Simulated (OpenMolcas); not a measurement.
**Pd³⁺ among point charges: CASSCF and CASPT2 levels and susceptibility**

How does a field of 3 point charges split the states of Pd³⁺, and what χT follows?

Method: state-averaged CASSCF and CASPT2, spin-orbit coupling by RASSI with atomic mean-field integrals. Code: OpenMolcas 26.06.

### 1 The system

| Quantity | Value |
| --- | --- |
| Species | Pd³⁺ (palladium, Z = 46, 43 electrons) |
| Basis | ANO-RCC-VDZP [6s5p3d1f], 43 functions |
| Scalar Hamiltonian | DKH2, point nucleus |
| Inactive shells | 1s 2s 2p 3s 3p 3d 4s 4p |
| Active space | 7 electrons in 5 orbitals (4d) |
| Some configurations of this space | 4d⁷ |
| Orbitals | optimised for each spin and parity, averaged over all roots |

Outer shells as boxes (Hund's rule):

4d7
```
4d [↑↓][↑↓][↑ ][↑ ][↑ ]
```

The ion sits among 3 point charges of -1 e arranged as a planar triangle (D3h), 1.76 Å from the ion.

Each step is its own input file, run in one work folder so that later steps find the files of earlier ones. Labels, J, g values, rates, χT and fits are worked out afterwards by a script from the matrices that RASSI stores.

### 2 One- and two-electron integrals

Input file a.inp:

```
&GATEWAY
Coord
1

Pd 0.0 0.0 0.0
Basis=ANO-RCC-VDZP
Group=NoSym
NoMove
AngMom=0.0 0.0 0.0
AMFI
XField
3 Angstrom 0
1.760000 0.000000 0.000000 -1.000000
-0.880000 1.524205 0.000000 -1.000000
-0.880000 -1.524205 0.000000 -1.000000
&SEWARD
```

The run is started by

```
$ OMP_NUM_THREADS=1 MOLCAS_MEM=1689 MOLCAS_PROJECT=a pymolcas a.inp > a.log
```

What it wrote:

```text
Basis set label: PD.ANO-RCC...6S5P3D1F.

      Electronic valence basis set:
      ------------------
      Associated Effective Charge  46.000000 au
      Associated Actual Charge     46.000000 au
      Nuclear Model: Point charge

      Shell  nPrim  nBasis  Cartesian Spherical Contaminant
         s      21       6        X
         p      18       5        X
         d      13       3                 X
         f       6       1                 X
                  Relativistic Douglas-Kroll-Hess integrals:
                    - DKH order of Hamiltonian: 2
                    - DKH order of Properties : 0
                  Atomic mean-field integrals
```

### 3 Reference wave functions, quartets, 10 roots

Input file a.inp:

```
&RASSCF
FileOrb=start.orb
Symmetry=1
Spin=4
nActEl=7 0 0
Inactive=18
Ras2=5
CIRoot=10 10 1
SDav=10
CIMx=300
Iter=120 100
PrWF=0.3
OrbListing=Nothing
MaxOrb=0
>>> COPY $Project.JobIph JOB001
```

start.orb holds the contracted functions of the basis, ordered by shell, or the orbitals of the step before.

What it wrote, shortened:

```text
[...]
      Number of active orbitals                  5
[...]
      Spin quantum number                      1.5
[...]
      Active orbitals                            5
[...]
      Number of CSFs                            10
      Number of root(s) required                10
[...]
      Convergence after  8 iterations
[...]
      Natural orbitals and occupation numbers for root  1
      sym 1:   1.046030   1.953970   1.046030   1.953970   1.000000
      Natural orbitals and occupation numbers for root  2
      sym 1:   1.147663   1.147663   1.000000   1.852337   1.852337
      Natural orbitals and occupation numbers for root  3
      sym 1:   1.147663   1.852337   1.852337   1.147663   1.000000
::    RASSCF root number  1 Total energy:  -5042.59990389
::    RASSCF root number  2 Total energy:  -5042.59323838
::    RASSCF root number  3 Total energy:  -5042.59323837
[...]
::    RASSCF root number  7 Total energy:  -5042.56944176
::    RASSCF root number  8 Total energy:  -5042.52114455
::    RASSCF root number  9 Total energy:  -5042.52114455
::    RASSCF root number 10 Total energy:  -5042.47094531
```

### 4 CASSCF: doublets, 40 roots

Input file a.inp:

```
&RASSCF
FileOrb=start.orb
Symmetry=1
Spin=2
nActEl=7 0 0
Inactive=18
Ras2=5
CIRoot=40 40 1
SDav=40
CIMx=300
Iter=120 100
PrWF=0.3
OrbListing=Nothing
MaxOrb=0
>>> COPY $Project.JobIph JOB002
```

What it wrote, shortened:

```text
[...]
      Number of active orbitals                  5
[...]
      Spin quantum number                      0.5
[...]
      Active orbitals                            5
[...]
      Number of CSFs                            40
      Number of root(s) required                40
[...]
      Convergence after  7 iterations
[...]
      Natural orbitals and occupation numbers for root  1
      sym 1:   1.054526   1.891254   1.109151   1.890532   1.054538
      Natural orbitals and occupation numbers for root  2
      sym 1:   1.054561   1.890532   1.109151   1.891254   1.054502
      Natural orbitals and occupation numbers for root  3
      sym 1:   1.172855   1.172855   1.654290   1.500000   1.500000
::    RASSCF root number  1 Total energy:  -5042.52542798
::    RASSCF root number  2 Total energy:  -5042.52542798
::    RASSCF root number  3 Total energy:  -5042.51796513
[...]
::    RASSCF root number 27 Total energy:  -5042.46407825
::    RASSCF root number 28 Total energy:  -5042.46407824
::    RASSCF root number 29 Total energy:  -5042.42415910
::    RASSCF root number 30 Total energy:  -5042.42392690
```

### 5 RASSI: spin-orbit coupling between the states

Input file a.inp:

```
&RASSI
NrOfJobIphs=2 10 40
1 2 3 4 5 6 7 8 9 10
1 2 3 4 5 6 7 8 9 10 11 12 13 14 15 16 17 18 19 20 21 22 23 24 25 26 27
28 29 30 31 32 33 34 35 36 37 38 39 40
IphNames
JOB001
JOB002
EJob
SpinOrbit
DIPRint=1.0
SOCoupling=1000.0
Subsets=2
Property=9
'ANGMOM' 1 'ANGMOM' 2 'ANGMOM' 3 'MLTPL  1' 1 'MLTPL  1' 2 'MLTPL  1' 3
'AMFI' 1 'AMFI' 2 'AMFI' 3
SOProperty=3
'ANGMOM' 1 'ANGMOM' 2 'ANGMOM' 3
```

What it wrote:

```text
SPIN-FREE ENERGIES:
  (Shifted by EMIN (a.u.) =      -5042.5999038948)

 SF State       Relative EMIN(au)   Rel lowest level(eV)    D:o, cm**(-1)      L_eff

     1             0.0000000000        0.0000000000              0.0000         2.9
     2             0.0066655190        0.1813780125           1462.9123         2.9
     3             0.0066655203        0.1813780477           1462.9126         2.9
     4             0.0258278802        0.7028124238           5668.5645         3.0
     5             0.0258278871        0.7028126106           5668.5660         3.0
     6             0.0304277461        0.8279811508           6678.1184         3.0
     7             0.0304621302        0.8289167901           6685.6648         3.0
    11             0.0744759142        2.0265928680          16345.5738         4.3
    12             0.0744759142        2.0265928680          16345.5738         4.3
     8             0.0787593430        2.1431509034          17285.6778         1.3
     9             0.0787593452        2.1431509639          17285.6783         1.3
    13             0.0819387654        2.2296673939          17983.4803         4.1
    14             0.0821024704        2.2341220344          18019.4094         4.1
    15             0.0828711742        2.2550395290          18188.1204         5.0
    16             0.0828711742        2.2550395290          18188.1204         5.0
    17             0.0854469982        2.3251312721          18753.4484         3.9
    18             0.0854470022        2.3251313816          18753.4493         3.9
    19             0.0904710689        2.4618432005          19856.1045         3.5
    20             0.0919567143        2.5022696696          20182.1660         3.4
    21             0.0919567143        2.5022696696          20182.1660         3.4
    22             0.0979030802        2.6640785313          21487.2424         2.7
    23             0.0979030815        2.6640785644          21487.2427         2.7
    24             0.0986731344        2.6850327716          21656.2498         1.7
    25             0.1102379859        2.9997284123          24194.4413         4.7
    26             0.1102379859        2.9997284123          24194.4413         4.7
    27             0.1181972173        3.2163101320          25941.2907         2.6
    28             0.1186886452        3.2296825684          26049.1467         4.8
    29             0.1187996867        3.2327041611          26073.5174         4.8
    30             0.1200838072        3.2676468587          26355.3493         3.7
    31             0.1200838097        3.2676469277          26355.3499         3.7
    32             0.1278829326        3.4798718726          28067.0595         4.7
    33             0.1278829348        3.4798719331          28067.0600         4.7
    10             0.1289585843        3.5091418469          28303.1377         1.2
    34             0.1291234856        3.5136290395          28339.3294         3.8
    35             0.1291234863        3.5136290585          28339.3296         3.8
    36             0.1306403253        3.5549043508          28672.2372         4.5
    37             0.1358256497        3.6960042159          29810.2844         1.6
    38             0.1358256510        3.6960042511          29810.2847         1.6
    39             0.1757447991        4.7822596103          38571.5250         3.1
    40             0.1759769994        4.7885781020          38622.4871         3.1
Eigenvalues of complex Hamiltonian:
   -----------------------------------
  (Shifted by EMIN (a.u.) =      -5042.5999038948)

 SO State       Relative EMIN(au)   Rel lowest level(eV)    D:o, cm**(-1)     J-value

     1            -0.0099041057        0.0000000000              0.0000         4.3
     2            -0.0099041057        0.0000000000              0.0000         4.3
     3            -0.0075187007        0.0649101777            523.5359         4.0
     4            -0.0075187007        0.0649101777            523.5359         4.0
     5            -0.0010892842        0.2398635142           1934.6297         3.4
     6            -0.0010892842        0.2398635142           1934.6297         3.4
     7             0.0069655470        0.4590466365           3702.4608         2.7
     8             0.0069655470        0.4590466365           3702.4608         2.7
     9             0.0073789887        0.4702969580           3793.2008         3.2
    10             0.0073789887        0.4702969580           3793.2008         3.2
    11             0.0126333310        0.6132748969           4946.3956         3.0
    12             0.0126333310        0.6132748969           4946.3956         3.0
    13             0.0144592938        0.6629618755           5347.1481         2.0
    14             0.0144592938        0.6629618755           5347.1481         2.0
    15             0.0157176081        0.6972023518           5623.3162         1.7
    16             0.0157176081        0.6972023518           5623.3162         1.7
    17             0.0209167025        0.8386769183           6764.3855         2.9
    18             0.0209167025        0.8386769183           6764.3855         2.9
    19             0.0273221307        1.0129774990           8170.2145         2.7
    20             0.0273221307        1.0129774990           8170.2145         2.7
    21             0.0282283892        1.0376380472           8369.1153         1.5
    22             0.0282283892        1.0376380472           8369.1153         1.5
    23             0.0334869199        1.1807299575           9523.2293         2.3
    24             0.0334869199        1.1807299575           9523.2293         2.3
    25             0.0362390836        1.2556201474          10127.2595         1.4
    26             0.0362390836        1.2556201474          10127.2595         1.4
    27             0.0420484896        1.4137021385          11402.2767         1.2
    28             0.0420484896        1.4137021385          11402.2767         1.2
    29             0.0681402278        2.1236945036          17128.7513         2.2
    30             0.0681402278        2.1236945036          17128.7513         2.2
    31             0.0696710657        2.1653507249          17464.7314         3.0
    32             0.0696710657        2.1653507249          17464.7314         3.0
    33             0.0729440506        2.2544131817          18183.0686         1.8
    34             0.0729440506        2.2544131817          18183.0686         1.8
    35             0.0729649952        2.2549831127          18187.6654         1.6
    36             0.0729649952        2.2549831127          18187.6654         1.6
    37             0.0731470063        2.2599358873          18227.6122         1.8
    38             0.0731470063        2.2599358873          18227.6122         1.8
    39             0.0760564785        2.3391066591          18866.1675         3.6
    40             0.0760564785        2.3391066591          18866.1675         3.6
    41             0.0781171406        2.3951801332          19318.4306         1.7
Weights of the five most important spin-orbit-free states for each spin-orbit state.

 SO State  Total energy (au)           Spin-free states, spin, and weights
 -------------------------------------------------------------------------------------------------------
    1        -0.009904       1 1.5  0.6567    2 1.5  0.1593    3 1.5  0.1593   19 0.5  0.0113    4 1.5  0.0030
    2        -0.009904       1 1.5  0.6567    2 1.5  0.1593    3 1.5  0.1593   19 0.5  0.0113    4 1.5  0.0030
    3        -0.007519       1 1.5  0.5552    3 1.5  0.2019    2 1.5  0.2019    4 1.5  0.0123    5 1.5  0.0123
    4        -0.007519       1 1.5  0.5552    3 1.5  0.2019    2 1.5  0.2019    4 1.5  0.0123    5 1.5  0.0123
    5        -0.001089       2 1.5  0.4354    3 1.5  0.4354    4 1.5  0.0534    5 1.5  0.0534   18 0.5  0.0074
    6        -0.001089       2 1.5  0.4354    3 1.5  0.4354    4 1.5  0.0534    5 1.5  0.0534   18 0.5  0.0074
    7         0.006966       1 1.5  0.4305    2 1.5  0.2397    3 1.5  0.2397    4 1.5  0.0336    5 1.5  0.0336
    8         0.006966       1 1.5  0.4305    2 1.5  0.2397    3 1.5  0.2397    4 1.5  0.0336    5 1.5  0.0336
    9         0.007379       3 1.5  0.4554    2 1.5  0.4554    1 1.5  0.0474    4 1.5  0.0156    5 1.5  0.0156
   10         0.007379       3 1.5  0.4554    2 1.5  0.4554    1 1.5  0.0474    4 1.5  0.0156    5 1.5  0.0156
   11         0.012633       4 1.5  0.3837    5 1.5  0.3837    6 1.5  0.0987    7 1.5  0.0983   13 0.5  0.0140
   12         0.012633       4 1.5  0.3837    5 1.5  0.3837    6 1.5  0.0987    7 1.5  0.0983   13 0.5  0.0140
```

These steps: 11 s of run time, 1 thread of Arm Neoverse V1, shared host.

Spin-free states, with their symmetry labels:

```csv
state,degeneracy,E (cm-1),free-ion L (%)
4A2,1,0,F (94)
4E,2,1463,F (91)
4E,2,5669,F (100)
4A1,1,6678,F (100)
4A2,1,6686,F (100)
2E,2,16346,G (73)
4E,2,17286,P (91)
2A2,1,17983,G (83)
2A1,1,18019,G (83)
2E,2,18188,H (100)
2E,2,18753,G (78)
2A1,1,19856,G (73)
2E,2,20182,G (66)
2E,2,21487,P (34)
2A2,1,21656,P (86)
2E,2,24194,H (73)
2A1,1,25941,D (74)
2A1,1,26049,H (84)
2A2,1,26074,H (84)
2E,2,26355,H (35)
2E,2,28067,H (81)
4A2,1,28303,P (94)
2E,2,28339,H (50)
2A2,1,28672,H (79)
```

With spin-orbit coupling:

```csv
E (cm-1),Degeneracy,Label,2S+1,g
0.0,2,E1/2,4,1.71 6.43 6.43
523.5,2,E3/2,4,0.00 0.00 5.06
1935,2,E1/2,4,0.00 0.00 7.73
3702,2,E3/2,4,0.00 0.00 4.71
3793,2,E1/2,4,1.53 4.63 4.63
4946,2,E1/2,4,0.00 0.00 9.52
5347,2,E1/2,4,2.32 2.32 2.64
5623,2,E3/2,4,0.00 0.00 11.90
6764,2,E1/2,4,0.00 0.00 5.83
8170,2,E3/2,4,0.00 0.00 2.00
8369,2,E1/2,4,0.01 0.01 8.38
9523,2,E1/2,4,0.09 0.09 1.86
10127,2,E1/2,4,0.01 0.01 4.40
11402,2,E3/2,4,0.00 0.00 0.26
17129,2,E3/2,2,0.00 0.00 9.48
17465,2,E1/2,2,0.10 0.10 6.64
18183,2,E1/2,4,1.08 2.60 2.60
18188,2,E1/2,4,0.02 0.02 7.76
18228,2,E3/2,4,0.00 0.00 3.97
18866,2,E1/2,2,0.08 0.08 4.77
19318,2,E1/2,4,2.79 2.88 2.88
19430,2,E3/2,2,0.00 0.00 2.52
19500,2,E1/2,2,0.00 0.00 11.98
20599,2,E1/2,2,1.09 4.77 4.77
```

The table of states holds 24 of 33 computed; the rest, higher up, is left out. Labels of spin-orbit levels are those of the rotation subgroup (D3 for D3h). Principal g values are given for doublets only; a zero marks a field direction without first-order Zeeman splitting.

Powder χT (cm³ K/mol): 2.69 at 2 K, 2.71 at 5 K, 2.74 at 10 K, 2.81 at 20 K, 3.00 at 50 K, 3.31 at 100 K, 3.60 at 150 K, 3.85 at 200 K, 4.04 at 250 K, 4.19 at 300 K.

[end of part 1 of 2]
